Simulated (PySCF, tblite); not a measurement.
# C₈H₁₀: deprotonation, NMR shifts

Aim: compute the deprotonation, NMR shifts of C₈H₁₀ (`Cc1ccc(C)cc1`).

Computed with tblite 0.8.0 and PySCF 2.14.0 and routines of our own; the level stands in each step. Atoms count from 0.

## 1. The system as given

18 atoms, charge 0, multiplicity 1; geometry from: start built from the parent or by distance geometry.

## 2. Relaxing the molecule with GFN2-xTB

What the job is given:

```
{"job": {"kind": "relax", "xc": "GFN2-xTB", "basis": "xTB"}, "charge": 0, "multiplicity": 1}
C      2.915200     0.097700     0.110600
C      1.402200     0.073500     0.021800
C      0.712000     0.527700    -1.031900
C     -0.686600     0.515000    -1.124100
C     -1.401100    -0.032500    -0.036200
C     -2.911600    -0.087100    -0.091200
C     -0.678800    -0.492400     1.019500
C      0.709600    -0.455700     1.107100
H      3.296900     0.434800    -0.885300
H      3.276400     0.754400     0.928600
H      3.310000    -0.940600     0.218400
H      1.220600     0.945300    -1.870100
H     -1.239000     0.875400    -1.939800
H     -3.279500    -1.027300     0.394600
H     -3.383700     0.786200     0.398100
H     -3.268300    -0.172100    -1.128100
H     -1.190100    -0.923100     1.901300
H      1.178300    -0.866700     1.983500
```

Launch:

```sh
> OMP_NUM_THREADS=1 python redox_run.py task.json out
```

One launch serves the whole session: the jobs run in the order shown.

The log of the run:

```text
step      E/eV     max force
  0    -604.33980    3.106
  1    -604.50686    1.981
  2    -604.59871    0.558
  3    -604.62380    0.316
  4    -604.64238    0.409
  5    -604.65321    0.238
  6    -604.65682    0.114
  7    -604.65799    0.079
  8    -604.65886    0.073
  9    -604.65967    0.065
 10    -604.66023    0.051
 11    -604.66059    0.048
 12    -604.66087    0.045
 13    -604.66110    0.042
 14    -604.66124    0.025
 15    -604.66135    0.026
 16    -604.66147    0.031
 17    -604.66159    0.033
 18    -604.66169    0.022
 19    -604.66175    0.021
 20    -604.66182    0.021
 21    -604.66191    0.027
 22    -604.66201    0.027
 23    -604.66210    0.020
 24    -604.66217    0.022
 25    -604.66225    0.027
 26    -604.66235    0.025
 27    -604.66245    0.026
 28    -604.66253    0.019
 29    -604.66257    0.015
 30    -604.66260    0.016
 31    -604.66264    0.016
 32    -604.66269    0.015
 33    -604.66273    0.016
 34    -604.66278    0.019
 35    -604.66283    0.020
 36    -604.66289    0.021
 37    -604.66295    0.017
 38    -604.66299    0.013
 39    -604.66301    0.010
 40    -604.66303    0.009
```

Step by step: (not every step is listed)

| step | energy from step 0 (eV) | largest force (eV/Å) |
| --- | --- | --- |
| 0 | 0.0000 | 3.1058 |
| 1 | -0.1671 | 1.9814 |
| 2 | -0.2589 | 0.5579 |
| 3 | -0.2840 | 0.3162 |
| 4 | -0.3026 | 0.4088 |
| 5 | -0.3134 | 0.2385 |
| 6 | -0.3170 | 0.1142 |
| 7 | -0.3182 | 0.0792 |
| 8 | -0.3191 | 0.0731 |
| 10 | -0.3204 | 0.0507 |
| 12 | -0.3211 | 0.0449 |
| 14 | -0.3214 | 0.0250 |
| 16 | -0.3217 | 0.0307 |
| 18 | -0.3219 | 0.0224 |
| 20 | -0.3220 | 0.0211 |
| 22 | -0.3222 | 0.0275 |
| 24 | -0.3224 | 0.0218 |
| 26 | -0.3225 | 0.0255 |
| 28 | -0.3227 | 0.0192 |
| 30 | -0.3228 | 0.0155 |
| 32 | -0.3229 | 0.0148 |
| 34 | -0.3230 | 0.0193 |
| 35 | -0.3230 | 0.0197 |
| 36 | -0.3231 | 0.0211 |
| 37 | -0.3232 | 0.0169 |
| 38 | -0.3232 | 0.0133 |
| 39 | -0.3232 | 0.0100 |
| 40 | -0.3232 | 0.0091 |

Distances of close pairs at the start and the end, largest changes first:

| bond | before (Å) | after (Å) | change (Å) |
| --- | --- | --- | --- |
| C1–C2 | 1.339 | 1.387 | +0.048 |
| C5–H13 | 1.120 | 1.088 | -0.033 |
| C3–H12 | 1.049 | 1.081 | +0.032 |
| C0–H8 | 1.119 | 1.087 | -0.031 |
| C4–C6 | 1.359 | 1.390 | +0.030 |
| C0–H10 | 1.116 | 1.090 | -0.027 |
| C6–H16 | 1.107 | 1.081 | -0.025 |
| C3–C4 | 1.412 | 1.388 | -0.024 |

The final coordinates are the input of the step that follows.

## 3. Infrared spectrum with GFN2-xTB

What the job is given:

```
{"job": {"kind": "ir", "xc": "GFN2-xTB", "basis": "xTB"}, "charge": 0, "multiplicity": 1}
C      2.898696     0.101977     0.086393
C      1.401268     0.053729     0.028824
C      0.701895     0.531578    -1.069921
C     -0.680533     0.477662    -1.108842
C     -1.402999    -0.054930    -0.050541
C     -2.900932    -0.098799    -0.079870
C     -0.702231    -0.532677     1.050421
C      0.677358    -0.479420     1.089212
H      3.312131     0.489226    -0.841533
H      3.226597     0.741548     0.905846
H      3.304801    -0.893953     0.260246
H      1.243113     0.947982    -1.908381
H     -1.204652     0.852432    -1.976991
H     -3.271683    -0.977477     0.443408
H     -3.311049     0.783188     0.413653
H     -3.269203    -0.115333    -1.102843
H     -1.245191    -0.955105     1.884444
H      1.205096    -0.858993     1.953163
```

The log of the run:

```text
mode    cm-1     km/mol
  1     -31.1      0.43
  2      30.8      0.37
  3     127.8      0.82
  4     283.6      0.71
  5     308.7      0.00
  6     373.3      0.01
  7     377.8      0.01
  8     446.2      0.16
  9     466.6      4.60
 10     614.3      0.00
 11     655.9      0.02
 12     746.9      1.89
 13     788.6     12.58
 14     863.7      0.09
 15     874.6      0.01
 16     914.5      0.01
 17     928.4      0.01
 18     999.2      6.48
 19    1019.0      0.76
 20    1022.1      3.94
 21    1031.1      1.74
 22    1035.2     18.38
 23    1148.6      1.22
 24    1203.8      0.00
 25    1223.1     22.59
 26    1273.9      0.23
 27    1287.7      0.26
 28    1327.0      0.77
 29    1404.4      0.87
 30    1405.4      6.57
 31    1416.7      2.42
 32    1483.0      2.69
 33    1484.3      3.40
 34    1485.1      3.60
 35    1490.4      6.27
 36    1509.8     28.36
 37    1588.8      0.44
 38    1618.3      0.02
 39    2994.0     30.76
 40    3001.0     31.13
 41    3015.0     28.23
 42    3033.2     24.61
 43    3038.9     25.39
 44    3042.5     23.03
 45    3062.2     12.25
 46    3064.8     38.81
 47    3074.7    131.94
 48    3077.5     12.23
ZPE 398.918  H(298)-E 423.170  G(298)-E 313.415 kJ/mol  S 368.12 J/(mol K)
```

The strongest bands and the atoms that carry them (share of the mass-weighted mode):

| cm⁻¹ | km/mol | atoms |
| --- | --- | --- |
| 1510 | 28.4 | C4 18 %, C1 18 %, C6 11 %, C7 11 % |
| 2994 | 30.8 | H14 90 % |
| 3001 | 31.1 | H9 67 %, H10 25 % |
| 3015 | 28.2 | H10 68 %, H9 26 % |
| 3033 | 24.6 | H13 90 % |
| 3039 | 25.4 | H15 91 % |
| 3065 | 38.8 | H16 42 %, H17 41 % |
| 3075 | 131.9 | H12 45 %, H11 27 %, H17 11 % |

## 4. Relaxing the molecule at PBE0-D3(BJ)/ma-def2-SVP

Settings changed since step 3:

```diff
@@ -1,2 +1,2 @@
-{"job": {"kind": "ir", "xc": "GFN2-xTB", "basis": "xTB"}, "charge": 0, "multiplicity": 1}
+{"job": {"xc": "PBE0", "basis": "ma-def2-SVP", "d3": "d3bj", "grid": 1, "kind": "geom"}, "charge": 0, "multiplicity": 1}
 C      2.898696     0.101977     0.086393
```

The log of the run:

```text
step   0  E = -310.30270787  max force = 0.010507
step   1  E = -310.30458290  max force = 0.001751
step   2  E = -310.30460153  max force = 0.000196
step   3  E = -310.30460175  max force = 0.000029
optimisation converged
```

Run time: 54 s. Hardware: 1 thread of Intel Xeon Platinum 8488C, shared host.

Step by step:

| step | energy from step 0 (eV) | largest force component (eV/Å) |
| --- | --- | --- |
| 0 | 0.0000 | 0.5403 |
| 1 | -0.0510 | 0.0900 |
| 2 | -0.0515 | 0.0101 |
| 3 | -0.0515 | 0.0015 |

Distances of close pairs at the start and the end, largest changes first:

| bond | before (Å) | after (Å) | change (Å) |
| --- | --- | --- | --- |
| C7–H17 | 1.081 | 1.094 | +0.013 |
| C6–H16 | 1.081 | 1.094 | +0.013 |
| C3–H12 | 1.081 | 1.094 | +0.013 |
| C2–H11 | 1.081 | 1.094 | +0.013 |
| C5–H14 | 1.091 | 1.103 | +0.012 |
| C5–H13 | 1.088 | 1.100 | +0.012 |
| C5–H15 | 1.087 | 1.100 | +0.012 |
| C0–H9 | 1.090 | 1.102 | +0.012 |

The end geometry stands in the next job.

| at the end point | value |
| --- | --- |
| point group (found at 0.08 Å tolerance) | C1 |
| rotational constants (GHz, main isotopes) | 5.392, 1.431, 1.147 |
| dipole moment (D) | 0.09 |

## 5. Single point (C8H10): wB97X-D3(BJ)/ma-def2-TZVP

Geometry: PBE0-D3(BJ)/ma-def2-SVP.

What the job is given:

```
{"job": {"kind": "sp", "xc": "wB97X", "basis": "ma-def2-TZVP", "d3": "d3bj", "grid": 2}, "charge": 0, "multiplicity": 1}
C      2.919849     0.107607     0.082878
C      1.420032     0.049752     0.030089
C      0.706617     0.524792    -1.074074
C     -0.686828     0.470000    -1.113579
C     -1.421676    -0.061158    -0.049725
C     -2.922934    -0.091117    -0.074317
C     -0.706447    -0.540731     1.055494
C      0.683646    -0.486146     1.094836
H      3.340390     0.503523    -0.852023
H      3.265926     0.754105     0.905481
H      3.354408    -0.890497     0.251015
H      1.251235     0.944042    -1.925039
H     -1.213077     0.847068    -1.995438
H     -3.317925    -0.975233     0.447469
H     -3.344791     0.797445     0.425039
H     -3.309786    -0.102105    -1.103462
H     -1.250945    -0.969177     1.902255
H      1.210957    -0.872472     1.972347
```

The log of the run:

```text
coarse grid: 14888 points
cycle   1  E = -311.1541469216  dE =  1.544e+00  |g| = 2.699e-01  |ddm| = 4.323e+00
cycle   2  E = -311.1759050627  dE = -2.176e-02  |g| = 1.101e-01  |ddm| = 1.044e+00
cycle   3  E = -311.1787824079  dE = -2.877e-03  |g| = 4.329e-02  |ddm| = 2.071e-01
cycle   4  E = -311.1792886086  dE = -5.062e-04  |g| = 6.791e-03  |ddm| = 1.272e-01
cycle   5  E = -311.1792999317  dE = -1.132e-05  |g| = 2.415e-03  |ddm| = 2.254e-02
cycle   6  E = -311.1793016930  dE = -1.761e-06  |g| = 4.366e-04  |ddm| = 6.845e-03
final grid: 143384 points
cycle   7  E = -311.1528538173  dE = -6.070e-05  |g| = 2.851e-03  |ddm| = 1.425e-01
cycle   8  E = -311.1528553855  dE = -1.568e-06  |g| = 1.580e-03  |ddm| = 1.491e-02
cycle   9  E = -311.1528559648  dE = -5.792e-07  |g| = 2.754e-04  |ddm| = 4.341e-03
cycle  10  E = -311.1528559874  dE = -2.259e-08  |g| = 1.206e-04  |ddm| = 1.273e-03
cycle  11  E = -311.1528559909  dE = -3.516e-09  |g| = 2.266e-05  |ddm| = 1.799e-04
converged SCF energy = -311.1528559909
```

Run time: 44 s. Hardware: 1 thread of Intel Xeon Platinum 8488C, shared host; peak memory 1.5 GiB.

Orbitals, density, ELF and potential are computed afterwards from the orbital file.

Frontier orbitals at wB97X/ma-def2-TZVP, with the share of their density that lies nearest to each atom:

| orbital | energy (eV) | lies on |
| --- | --- | --- |
| HOMO | -8.80 | C1, C4 about 25 % each; 4 C atoms about 8 % each |
| LUMO | 1.12 | 6 H atoms about 14 % each |

ELF in a plane through or near 13 of the atoms.

Values, 10 rows by 14 columns:
```
0.00 0.00 0.00 0.00 0.00 0.00 0.00 0.00 0.00 0.00 0.00 0.00 0.00 0.00
0.00 0.00 0.00 0.00 0.00 0.04 0.01 0.00 0.07 0.01 0.00 0.00 0.00 0.00
0.00 0.00 0.00 0.00 0.20 0.99 0.90 0.12 0.99 0.92 0.00 0.00 0.00 0.00
0.00 0.00 0.03 0.09 0.01 0.88 0.63 0.59 0.95 0.29 0.29 0.73 0.04 0.00
0.00 0.00 0.17 0.64 0.36 0.61 0.34 0.56 0.86 0.31 0.77 0.78 0.09 0.00
0.00 0.00 0.21 0.42 0.70 0.17 0.61 0.16 0.26 0.87 0.48 0.52 0.04 0.00
0.00 0.01 0.95 1.00 0.25 0.42 0.78 0.44 0.43 0.06 0.86 0.97 0.22 0.00
0.00 0.00 0.18 0.41 0.03 1.00 0.94 0.30 1.00 0.86 0.01 0.19 0.00 0.00
0.00 0.00 0.00 0.00 0.01 0.81 0.42 0.02 0.84 0.38 0.00 0.00 0.00 0.00
0.00 0.00 0.00 0.00 0.00 0.00 0.00 0.00 0.00 0.00 0.00 0.00 0.00 0.00
```
The map spans 11.9 Å across and 9.5 Å up, centred on the molecule. Atoms in the plane (x, y in Å): C0 (-2.9, 0.0), C1 (-1.4, 0.0), C2 (-0.7, -1.2), C3 (0.7, -1.2), C4 (1.4, 0.0), C5 (2.9, 0.0), C6 (0.7, 1.2), C7 (-0.7, 1.2), H8 (-3.3, -1.0), H11 (-1.2, -2.2), H12 (1.2, -2.2), H16 (1.2, 2.1), H17 (-1.2, 2.1).

log10 of the density (e/Å³) in the same plane.

Values, 10 rows by 14 columns:
```
-4.0 -4.0 -4.0 -4.0 -4.0 -4.0 -4.0 -4.0 -4.0 -4.0 -4.0 -4.0 -4.0 -4.0
-4.0 -4.0 -4.0 -4.0 -3.3 -2.7 -2.7 -2.9 -2.6 -2.9 -3.8 -4.0 -4.0 -4.0
-4.0 -4.0 -3.6 -3.1 -2.1 -0.9 -0.9 -1.3 -0.6 -1.4 -2.7 -3.1 -3.7 -4.0
-4.0 -3.3 -2.2 -1.7 -1.6 -0.2  0.2  0.0  0.2 -1.0 -1.4 -1.5 -2.5 -3.8
-4.0 -2.7 -1.3 -0.3 -0.5 -0.1  0.4  0.2  0.3 -0.4 -0.1 -0.5 -1.9 -3.4
-4.0 -2.6 -1.1  0.2  0.2  1.0  0.0 -0.5  0.5  0.2  1.1 -0.4 -1.8 -3.3
-4.0 -2.7 -1.2  0.0 -0.8 -0.3  1.4  0.4  0.2 -0.9 -0.6 -0.8 -2.1 -3.5
-4.0 -3.5 -2.4 -1.9 -1.7 -0.2 -0.2 -0.7  0.2 -1.0 -2.1 -2.3 -3.1 -4.0
-4.0 -4.0 -4.0 -3.5 -2.7 -1.9 -1.9 -2.2 -1.8 -2.2 -3.2 -3.9 -4.0 -4.0
-4.0 -4.0 -4.0 -4.0 -4.0 -3.6 -3.7 -3.8 -3.6 -3.8 -4.0 -4.0 -4.0 -4.0
```
The map spans 11.9 Å across and 9.5 Å up, centred on the molecule. Atoms in the plane (x, y in Å): C0 (-2.9, 0.0), C1 (-1.4, 0.0), C2 (-0.7, -1.2), C3 (0.7, -1.2), C4 (1.4, 0.0), C5 (2.9, 0.0), C6 (0.7, 1.2), C7 (-0.7, 1.2), H8 (-3.3, -1.0), H11 (-1.2, -2.2), H12 (1.2, -2.2), H16 (1.2, 2.1), H17 (-1.2, 2.1).

On the surface of density 0.002 e/bohr³ the electrostatic potential runs from -0.80 V near C6 to 0.77 V near H11.

## 6. Geometry optimisation with GFN2-xTB

This step treats C₈H₉−, `[CH2-]c1ccc(C)cc1`.

What the job is given:

```
{"job": {"kind": "relax", "xc": "GFN2-xTB", "basis": "xTB"}, "charge": -1, "multiplicity": 1}
C      2.936100     0.101500     0.077600
C      1.409300     0.058400     0.007100
C      0.724100     0.517200    -1.070900
C     -0.689300     0.484600    -1.134200
C     -1.424900    -0.065000    -0.038400
C     -2.933900    -0.092800    -0.083100
C     -0.706000    -0.534900     1.044500
C      0.695100    -0.477100     1.099900
H      3.274900     0.747300     0.904300
H      3.345100    -0.893200     0.256300
H      1.244300     0.940100    -1.931900
H     -1.221500     0.840400    -1.995600
H     -3.329100    -0.972900     0.464100
H     -3.337400     0.795500     0.416200
H     -3.317300    -0.085200    -1.103000
H     -1.257300    -0.967300     1.923300
H      1.212200    -0.866300     1.975300
```

The log of the run:

```text
step      E/eV     max force
  0    -592.82328    2.847
  1    -592.97470    0.875
  2    -593.00668    0.564
  3    -593.05891    0.535
  4    -593.07537    0.492
  5    -593.11511    0.598
  6    -593.14943    0.702
  7    -593.24862    1.196
  8    -593.33840    1.454
  9    -593.48697    1.484
 10    -593.81776    1.397
 11    -593.88201    1.814
 12    -593.97488    2.003
 13    -594.10587    1.141
 14    -594.21131    1.088
 15    -594.35383    0.919
 16    -594.43250    0.683
 17    -594.51553    0.844
 18    -594.57163    0.614
 19    -594.53293    1.537
 20    -594.61259    0.321
 21    -594.62260    0.241
 22    -594.64194    0.242
 23    -594.64756    0.218
 24    -594.65533    0.152
 25    -594.65879    0.152
 26    -594.66321    0.158
 27    -594.66730    0.154
 28    -594.67112    0.144
 29    -594.67387    0.123
 30    -594.67600    0.091
 31    -594.67762    0.083
 32    -594.67879    0.071
 33    -594.67953    0.064
 34    -594.68009    0.067
 35    -594.68055    0.064
 36    -594.68088    0.040
 37    -594.68107    0.029
 38    -594.68120    0.030
 39    -594.68133    0.030
 40    -594.68146    0.028
 41    -594.68158    0.028
 42    -594.68169    0.029
 43    -594.68181    0.029
 44    -594.68193    0.023
 45    -594.68202    0.021
 46    -594.68208    0.018
 47    -594.68213    0.020
 48    -594.68218    0.022
 49    -594.68223    0.022
 50    -594.68227    0.017
 51    -594.68230    0.010
 52    -594.68232    0.009
```

Step by step: (not every step is listed)

| step | energy from step 0 (eV) | largest force (eV/Å) |
| --- | --- | --- |
| 0 | 0.0000 | 2.8475 |
| 1 | -0.1514 | 0.8745 |
| 2 | -0.1834 | 0.5643 |
| 3 | -0.2356 | 0.5352 |
| 4 | -0.2521 | 0.4925 |
| 5 | -0.2918 | 0.5983 |
| 6 | -0.3262 | 0.7020 |
| 7 | -0.4253 | 1.1961 |
| 8 | -0.5151 | 1.4538 |
| 11 | -1.0587 | 1.8141 |
| 14 | -1.3880 | 1.0882 |
| 17 | -1.6923 | 0.8442 |
| 20 | -1.7893 | 0.3211 |
| 23 | -1.8243 | 0.2180 |
| 26 | -1.8399 | 0.1576 |
| 29 | -1.8506 | 0.1233 |
| 32 | -1.8555 | 0.0710 |
| 35 | -1.8573 | 0.0636 |
| 38 | -1.8579 | 0.0303 |
| 41 | -1.8583 | 0.0276 |
| 44 | -1.8587 | 0.0232 |
| 47 | -1.8589 | 0.0196 |
| 48 | -1.8589 | 0.0220 |
| 49 | -1.8590 | 0.0220 |
| 50 | -1.8590 | 0.0167 |
| 51 | -1.8590 | 0.0105 |
| 52 | -1.8590 | 0.0094 |

Distances of close pairs at the start and the end, largest changes first:

| bond | before (Å) | after (Å) | change (Å) |
| --- | --- | --- | --- |
| C0–C1 | 1.529 | 1.363 | -0.166 |
| C1–C2 | 1.357 | 1.436 | +0.079 |
| C2–C3 | 1.415 | 1.367 | -0.049 |
| C6–C7 | 1.403 | 1.367 | -0.037 |
| C6–H15 | 1.124 | 1.090 | -0.034 |
| C3–C4 | 1.430 | 1.400 | -0.030 |
| C1–C7 | 1.411 | 1.436 | +0.025 |
| C0–H8 | 1.102 | 1.081 | -0.021 |

The end geometry stands in the next job.

## 7. Harmonic vibrations with GFN2-xTB

What the job is given:

```
{"job": {"kind": "ir", "xc": "GFN2-xTB", "basis": "xTB"}, "charge": -1, "multiplicity": 1}
C      2.810769     0.066998     0.247453
C      1.452660     0.011526     0.151507
C      0.723000     0.598909    -0.937408
C     -0.640594     0.552752    -1.014327
C     -1.421017    -0.077722    -0.038524
C     -2.923647    -0.078665    -0.114632
C     -0.738376    -0.671665     1.028813
C      0.624574    -0.640788     1.127079
H      3.414236     0.564677    -0.499013
H      3.343994    -0.380318     1.074596
H      1.289746     1.094497    -1.721956
H     -1.143288     1.017844    -1.862688
H     -3.342398    -0.955280     0.385590
H     -3.357616     0.809418     0.365773
H     -3.264827    -0.083141    -1.153039
H     -1.317292    -1.177097     1.802197
H      1.114341    -1.121710     1.970027
```

The log of the run:

```text
mode    cm-1     km/mol
  1      22.8      0.11
  2     116.3      0.68
  3     268.1      4.24
  4     287.1      0.22
  5     371.1      0.03
  6     382.2      0.06
  7     426.0      0.50
  8     438.1      2.41
  9     511.2     39.28
 10     608.6      0.03
 11     614.5      0.02
 12     617.9      2.35
 13     743.8      9.09
 14     753.1     15.18
 15     810.6      0.16
 16     853.7      6.66
 17     882.9      0.06
 18     896.6      0.00
 19     955.6      0.14
 20     984.9      0.09
 21     999.3     11.23
 22    1032.0     10.67
 23    1151.0      1.18
 24    1212.0     12.70
 25    1241.5     11.51
 26    1290.7      0.73
 27    1352.4      6.97
 28    1384.9     91.24
 29    1401.2     17.24
 30    1468.4     17.08
 31    1480.5     66.69
 32    1492.2     52.74
 33    1507.3      3.00
 34    1525.7      0.06
 35    1577.2      6.54
 36    1663.0    449.16
 37    2855.4    182.19
 38    2932.9    113.70
 39    2940.3    120.94
 40    2952.9    147.34
 41    2960.7    217.91
 42    2975.1    380.06
 43    2985.0      7.93
 44    3028.8    243.28
 45    3031.5    194.36
ZPE 358.801  H(298)-E 382.120  G(298)-E 275.111 kJ/mol  S 358.91 J/(mol K)
```

Which atoms move in the most intense modes:

| cm⁻¹ | km/mol | atoms |
| --- | --- | --- |
| 1663 | 449.2 | C1 26 %, C2 16 %, C7 16 %, C3 13 % |
| 2855 | 182.2 | H13 90 % |
| 2940 | 120.9 | H15 43 %, H11 37 % |
| 2953 | 147.3 | H14 64 %, H12 19 % |
| 2961 | 217.9 | H12 68 %, H14 20 % |
| 2975 | 380.1 | H10 53 %, H16 32 % |
| 3029 | 243.3 | H8 80 %, H9 10 % |
| 3032 | 194.4 | H9 81 %, H8 11 % |

## 8. Relaxing the molecule at PBE0-D3(BJ)/ma-def2-SVP

This step treats C8H9−, `[CH2-]c1ccc(C)cc1`.

Settings changed since step 7:

```diff
@@ -1,2 +1,2 @@
-{"job": {"kind": "ir", "xc": "GFN2-xTB", "basis": "xTB"}, "charge": -1, "multiplicity": 1}
+{"job": {"xc": "PBE0", "basis": "ma-def2-SVP", "d3": "d3bj", "grid": 1, "kind": "geom"}, "charge": -1, "multiplicity": 1}
 C      2.810769     0.066998     0.247453
```

The log of the run:

```text
step   0  E = -309.67861483  max force = 0.022629
step   1  E = -309.68153078  max force = 0.002598
step   2  E = -309.68155493  max force = 0.000309
step   3  E = -309.68155537  max force = 0.000072
optimisation converged
```

Wall time 52 s (1 thread of Intel Xeon Platinum 8488C, shared host).

Step by step:

| step | energy from step 0 (eV) | largest force component (eV/Å) |
| --- | --- | --- |
| 0 | 0.0000 | 1.1636 |
| 1 | -0.0793 | 0.1336 |
| 2 | -0.0800 | 0.0159 |
| 3 | -0.0800 | 0.0037 |

Distances of close pairs at the start and the end, largest changes first:

| bond | before (Å) | after (Å) | change (Å) |
| --- | --- | --- | --- |
| C0–C1 | 1.363 | 1.392 | +0.030 |
| C2–C3 | 1.367 | 1.384 | +0.018 |
| C6–C7 | 1.367 | 1.385 | +0.018 |
| C0–H9 | 1.081 | 1.094 | +0.013 |
| C0–H8 | 1.081 | 1.094 | +0.013 |
| C5–H13 | 1.099 | 1.111 | +0.012 |
| C5–H14 | 1.093 | 1.105 | +0.012 |
| C5–H12 | 1.093 | 1.104 | +0.012 |

The next job starts from the end point, and lists it.

| at the end point | value |
| --- | --- |
| point group (found at 0.08 Å tolerance) | Cs |
| rotational constants (GHz, main isotopes) | 5.451, 1.468, 1.165 |

## 9. Single point (C₈H₉−, [CH2-]c1ccc(C)cc1, multiplicity 1): wB97X-D3(BJ)/ma-def2-TZVP

Geometry: PBE0-D3(BJ)/ma-def2-SVP.

What the job is given:

```
{"job": {"kind": "sp", "xc": "wB97X", "basis": "ma-def2-TZVP", "d3": "d3bj", "grid": 2}, "charge": -1, "multiplicity": 1}
C      2.867098     0.058762     0.251597
C      1.478803     0.014034     0.156401
C      0.735837     0.606678    -0.932384
C     -0.645191     0.556420    -1.014861
C     -1.448388    -0.079450    -0.046424
C     -2.947411    -0.069724    -0.115956
C     -0.747231    -0.671933     1.022991
C      0.632786    -0.636908     1.130504
H      3.469803     0.558782    -0.512334
H      3.391576    -0.406829     1.091232
H      1.298965     1.110198    -1.726626
H     -1.133830     1.032559    -1.876393
H     -3.382703    -0.953646     0.383107
H     -3.410664     0.818659     0.364642
H     -3.308493    -0.079560    -1.160031
H     -1.318428    -1.187728     1.807445
H      1.113124    -1.127281     1.985035
```

The log of the run:

```text
coarse grid: 14272 points
cycle   1  E = -310.4713018052  dE =  1.493e+00  |g| = 4.552e-01  |ddm| = 4.462e+00
cycle   2  E = -310.5131165247  dE = -4.181e-02  |g| = 3.464e-01  |ddm| = 2.103e+00
cycle   3  E = -310.5440785333  dE = -3.096e-02  |g| = 5.141e-02  |ddm| = 9.241e-01
cycle   4  E = -310.5446832637  dE = -6.047e-04  |g| = 3.980e-02  |ddm| = 1.926e-01
cycle   5  E = -310.5451099280  dE = -4.267e-04  |g| = 5.042e-03  |ddm| = 7.786e-02
cycle   6  E = -310.5451237971  dE = -1.387e-05  |g| = 2.682e-03  |ddm| = 2.647e-02
cycle   7  E = -310.5451274114  dE = -3.614e-06  |g| = 8.636e-04  |ddm| = 1.233e-02
final grid: 138016 points
cycle   8  E = -310.5194719773  dE = -5.492e-05  |g| = 2.719e-03  |ddm| = 1.426e-01
cycle   9  E = -310.5194734781  dE = -1.501e-06  |g| = 1.661e-03  |ddm| = 2.166e-02
cycle  10  E = -310.5194741523  dE = -6.742e-07  |g| = 3.344e-04  |ddm| = 4.113e-03
cycle  11  E = -310.5194741961  dE = -4.381e-08  |g| = 2.028e-04  |ddm| = 2.823e-03
cycle  12  E = -310.5194742087  dE = -1.257e-08  |g| = 4.391e-05  |ddm| = 8.130e-04
cycle  13  E = -310.5194742113  dE = -2.644e-09  |g| = 2.674e-05  |ddm| = 8.447e-04
converged SCF energy = -310.5194742113
```

Wall time 47 s (1 thread of Intel Xeon Platinum 8488C, shared host); peak memory 1.5 GiB.

[end of part 1 of 3]
